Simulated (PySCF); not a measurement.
# C6H10Cl2: runs on many settings, part 2 of 3

PySCF 2.14.0. Atoms count from 0. Earlier steps stand in the parts before.

## 4. Spin-spin couplings: KT3/STO-3G in benzene

Job settings and geometry (Å):

```
{"job": {"kind": "j", "xc": "KT3", "basis": "STO-3G", "solvent": "benzene", "scf": {"aux": "def2-qzvpp-jkfit"}}, "charge": 0, "multiplicity": 1}
Cl     2.422343     1.628263     1.584670
C      1.911108     0.782110     0.103285
Cl     3.272497    -0.197013    -0.491778
C      0.698536    -0.086086     0.372443
C      0.211667    -0.819858    -0.882756
C     -1.247428    -1.116686    -0.558258
C     -1.734287     0.182892     0.083063
C     -0.516843     0.743299     0.838352
H      1.714790     1.547254    -0.651361
H      0.962368    -0.820633     1.138083
H      0.273930    -0.155417    -1.746223
H      0.794218    -1.714472    -1.091300
H     -1.306742    -1.937442     0.157452
H     -1.824043    -1.387222    -1.440726
H     -2.047342     0.879953    -0.694583
H     -2.581901     0.018252     0.745627
H     -0.369499     1.797714     0.605985
H     -0.642132     0.661410     1.916367
```

Method: KT3/STO-3G indirect spin-spin coupling, non-relativistic, IEF-PCM benzene.

What it wrote:

```text
final grid: 144464 points
cycle   1  E = -1152.3325347712  dE =  2.078e-01  |g| = 3.993e-01  |ddm| = 5.293e+00
cycle   2  E = -1152.2472719113  dE =  8.526e-02  |g| = 6.671e-01  |ddm| = 1.585e+00
cycle   3  E = -1152.3918754869  dE = -1.446e-01  |g| = 3.859e-02  |ddm| = 9.691e-01
cycle   4  E = -1152.3923184314  dE = -4.429e-04  |g| = 1.316e-02  |ddm| = 7.308e-02
cycle   5  E = -1152.3923779985  dE = -5.957e-05  |g| = 1.367e-03  |ddm| = 2.275e-02
cycle   6  E = -1152.3923787988  dE = -8.003e-07  |g| = 3.198e-04  |ddm| = 3.080e-03
cycle   7  E = -1152.3923788308  dE = -3.201e-08  |g| = 4.498e-05  |ddm| = 4.877e-04
cycle   8  E = -1152.3923788316  dE = -7.324e-10  |g| = 3.920e-06  |ddm| = 7.928e-05
converged SCF energy = -1152.3923788316

Indirect spin-spin couplings (Hz)
  i      j    bonds     total        FC       PSO       DSO        SD
  1 C    3 C    1     21.370    22.331    -1.326     0.366         -
  1 C    4 C    2     -0.425    -0.479    -0.035     0.089         -
  1 C    5 C    3      2.214     2.207     0.034    -0.027         -
  1 C    6 C    3      1.500     1.493     0.021    -0.014         -
  1 C    7 C    2     -0.183    -0.250    -0.022     0.089         -
  1 C    8 H    1    127.599   126.916    -0.837     1.521         -
  1 C    9 H    2     -6.890    -7.008    -0.171     0.288         -
  1 C   10 H    3      2.653     2.277    -0.027     0.404         -
  1 C   11 H    3      0.258     0.155     0.019     0.084         -
  1 C   12 H    4     -0.353    -0.278     0.092    -0.168         -
  1 C   13 H    4      0.443     0.560     0.091    -0.208         -
  1 C   16 H    3      3.605     3.136    -0.013     0.482         -
  1 C   17 H    3      1.261     1.242     0.044    -0.025         -
  3 C    4 C    1     21.157    21.611    -0.760     0.305         -
  3 C    5 C    2      0.653     0.639    -0.064     0.078         -
  3 C    6 C    2     -0.014     0.022    -0.099     0.062         -
  3 C    7 C    1     21.877    22.161    -0.587     0.303         -
  3 C    8 H    2     -1.920    -1.969    -0.148     0.197         -
  3 C    9 H    1    108.512   107.369    -0.336     1.479         -
  3 C   10 H    2     -4.629    -4.708    -0.070     0.149         -
  3 C   11 H    2     -3.106    -3.148    -0.052     0.094         -
  3 C   12 H    3      0.418     0.284    -0.017     0.151         -
  3 C   13 H    3      4.984     5.223     0.109    -0.348         -
  3 C   14 H    3      0.416     0.522     0.023    -0.129         -
  3 C   15 H    3      2.486     2.666     0.074    -0.253         -
  3 C   16 H    2     -4.149    -4.258    -0.034     0.143         -
  3 C   17 H    2     -3.866    -3.933    -0.055     0.121         -
  4 C    5 C    1     21.184    21.688    -0.749     0.245         -
  4 C    6 C    2     -0.393    -0.338    -0.106     0.051         -
  4 C    7 C    2      0.040     0.074    -0.090     0.056         -
  4 C    8 H    3      0.826     0.658    -0.037     0.206         -
  4 C    9 H    2     -4.146    -4.175    -0.084     0.113         -
  4 C   10 H    1    102.838   101.962    -0.308     1.185         -
  4 C   11 H    1    107.086   106.258    -0.306     1.134         -
  4 C   12 H    2     -4.631    -4.536    -0.070    -0.025         -
  4 C   13 H    2     -3.347    -3.243    -0.016    -0.088         -
  4 C   14 H    3      0.182     0.231    -0.038    -0.011         -
  4 C   15 H    3      3.853     4.171     0.084    -0.402         -
  4 C   16 H    3      0.325     0.440     0.012    -0.128         -
  4 C   17 H    3      1.980     2.229     0.069    -0.317         -
  5 C    6 C    1     20.994    21.404    -0.641     0.230         -
  5 C    7 C    2     -0.662    -0.591    -0.114     0.042         -
  5 C    8 H    4     -0.220    -0.146     0.043    -0.117         -
  5 C    9 H    3      0.233     0.207    -0.036     0.062         -
  5 C   10 H    2     -4.698    -4.608    -0.069    -0.022         -
  5 C   11 H    2     -3.426    -3.312    -0.029    -0.084         -
  5 C   12 H    1    103.853   103.082    -0.267     1.039         -
  5 C   13 H    1    105.638   104.916    -0.269     0.991         -
  5 C   14 H    2     -4.663    -4.546    -0.051    -0.067         -
  5 C   15 H    2     -4.008    -3.882    -0.011    -0.116         -
  5 C   16 H    3      2.081     2.339     0.058    -0.317         -
  5 C   17 H    3      0.571     0.751     0.018    -0.197         -
  6 C    7 C    1     22.215    22.475    -0.502     0.242         -
  6 C    9 H    3      0.251     0.363     0.019    -0.132         -
  6 C   10 H    3      0.374     0.364    -0.055     0.065         -
  6 C   11 H    3      4.495     4.818     0.088    -0.410         -
  6 C   12 H    2     -4.722    -4.597    -0.051    -0.073         -
  6 C   13 H    2     -3.486    -3.342    -0.015    -0.129         -
  6 C   14 H    1    103.736   102.995    -0.275     1.016         -
  6 C   15 H    1    105.088   104.386    -0.279     0.982         -
  6 C   16 H    2     -4.524    -4.456    -0.042    -0.025         -
  6 C   17 H    2     -3.968    -3.864    -0.041    -0.063         -
  7 C    8 H    3      0.852     0.681    -0.042     0.213         -
  7 C    9 H    2     -4.283    -4.309    -0.077     0.103         -
  7 C   10 H    3      0.214     0.219    -0.029     0.024         -
  7 C   11 H    3      3.765     4.049     0.087    -0.371         -
  7 C   12 H    3      0.171     0.231    -0.026    -0.034         -
  7 C   13 H    3      3.962     4.272     0.084    -0.395         -
  7 C   14 H    2     -4.665    -4.576    -0.058    -0.031         -
  7 C   15 H    2     -3.452    -3.356    -0.021    -0.076         -
  7 C   16 H    1    103.049   102.220    -0.328     1.157         -
  7 C   17 H    1    105.904   105.122    -0.321     1.103         -
  8 H    9 H    3      9.901    11.592     0.514    -2.205         -
  8 H   10 H    4      1.956     0.042    -0.435     2.350         -
  8 H   11 H    4     -0.585    -0.126     0.178    -0.636         -
  8 H   12 H    5     -0.775     0.004     0.325    -1.104         -
  8 H   13 H    5     -0.464    -0.061     0.193    -0.596         -
  8 H   14 H    5      0.471     0.004    -0.073     0.541         -
  8 H   15 H    5     -0.636     0.037     0.271    -0.945         -
  8 H   16 H    4      1.940    -0.002    -0.410     2.351         -
  8 H   17 H    4     -0.953    -0.216     0.269    -1.007         -
  9 H   10 H    3      9.934    11.606     0.523    -2.195         -
  9 H   11 H    3      5.020     4.423    -0.192     0.789         -
  9 H   12 H    4      0.832    -0.169    -0.325     1.326         -
  9 H   13 H    4     -1.700    -0.558     0.371    -1.512         -
  9 H   14 H    4     -1.656    -0.368     0.450    -1.738         -
  9 H   15 H    4     -0.710    -0.168     0.178    -0.720         -
  9 H   16 H    3      6.507     7.898     0.452    -1.842         -
  9 H   17 H    3      8.452     7.556    -0.309     1.205         -
 10 H   11 H    2    -14.532   -13.407     0.402    -1.527         -
 10 H   12 H    3     10.972    12.949     0.523    -2.500         -
 10 H   13 H    3      4.208     4.175    -0.116     0.149         -
 10 H   14 H    4      0.546    -0.200    -0.299     1.045         -
 10 H   15 H    4     -1.826    -0.522     0.390    -1.693         -
 10 H   17 H    4     -1.745    -0.426     0.437    -1.756         -
 11 H   12 H    3      4.021     3.961    -0.111     0.171         -
 11 H   13 H    3      0.100     0.709     0.119    -0.728         -
 11 H   14 H    4     -1.812    -0.560     0.374    -1.625         -
 11 H   16 H    4     -1.727    -0.442     0.425    -1.710         -
 11 H   17 H    4     -0.590     0.524     0.374    -1.488         -
 12 H   13 H    2    -15.159   -13.608     0.467    -2.018         -
 12 H   14 H    3      9.757    11.774     0.518    -2.535         -
 12 H   15 H    3      5.632     5.568    -0.152     0.216         -
 12 H   16 H    4     -1.791    -0.444     0.428    -1.774         -
 12 H   17 H    4     -0.255    -0.207    -0.037    -0.011         -
 13 H   14 H    3      5.107     5.033    -0.152     0.227         -
 13 H   15 H    3     -0.064     0.841     0.186    -1.091         -
 13 H   16 H    4     -0.601     0.500     0.348    -1.448         -
 13 H   17 H    4     -1.811    -0.454     0.413    -1.770         -
 14 H   15 H    2    -15.849   -14.310     0.457    -1.995         -
 14 H   16 H    3      9.179     8.593    -0.298     0.885         -
 14 H   17 H    3      5.881     7.521     0.423    -2.063         -
 15 H   16 H    3      1.708     2.870     0.293    -1.455         -
 15 H   17 H    3      7.052     6.694    -0.224     0.582         -
 16 H   17 H    2    -16.299   -15.214     0.385    -1.469         -
```

It took 5.1 s on 1 thread of AMD EPYC 9R14, shared host; peak memory 0.68 GiB.

This basis has no tight s functions, so the Fermi-contact terms are rough.

A choice of the couplings up to four bonds, sorted by the number of bonds, with means over like pairs; isotopes 13C, 1H:

```csv
pair,bonds,J (Hz),Fermi contact (Hz),dihedral (°)
C1–H8,1,127.6,126.9,–
C3–H9,1,108.5,107.4,–
C4–H11,1,106.5,105.7,–
C5–H13,1,104.7,104.0,–
C5–H12,1,104.5,103.7,–
C4–H10,1,102.9,102.1,–
C4–C5,1,21.7,22.1,–
C3–C4,1,21.5,21.9,–
C1–C3,1,21.4,22.3,–
H12–H13,2,-15.5,-14.0,–
H10–H11,2,-15.4,-14.3,–
C1–H9,2,-6.9,-7.0,–
C5–H10,2,-4.6,-4.5,–
C3–H10,2,-4.4,-4.5,–
C5–H15,2,-4.4,-4.2,–
C4–H9,2,-4.2,-4.2,–
C5–H14,2,-4.1,-3.9,–
C4–H12,2,-4.0,-3.9,–
H8–H9,3,9.9,11.6,-180
H9–H10,3,8.2,9.8,–
H9–H11,3,6.7,6.0,–
H10–H13,3,6.7,6.4,–
H10–H12,3,6.3,7.9,–
H12–H15,3,5.6,5.6,-38
H11–H12,3,5.5,5.3,–
H13–H14,3,5.1,5.0,-36
H12–H14,3,4.8,6.3,–
H8–H10,4,1.9,0.0,–
H11–H14,4,-1.8,-0.5,–
H10–H15,4,-1.8,-0.5,–
H10–H17,4,-1.7,-0.4,–
H9–H13,4,-1.7,-0.5,–
```

The spin-dipole term was not solved, so all couplings lack that part.

The response was solved for the nuclei of C, H alone, so couplings that need other nuclei can be missing.

Quadrupole couplings from the field gradients of the same density:

```csv
atom,isotope,eQq/h (MHz),η
Cl0,35Cl,-67.8,0.04
Cl2,35Cl,-67.8,0.04
```

Joined with the shifts from before (PBE0/pcSseg-1, scaled to CDCl3), the couplings predict the line list below for 400 MHz. Couplings to quadrupolar nuclei are left out.

¹H NMR δ 5.17 (m, 1H), 2.46 (m, 1H), 2.08 (m, 2H), 1.71 (m, 2H), 1.70 (m, 2H), 1.21 (m, 2H).

(Continued in part 3 of 3.)
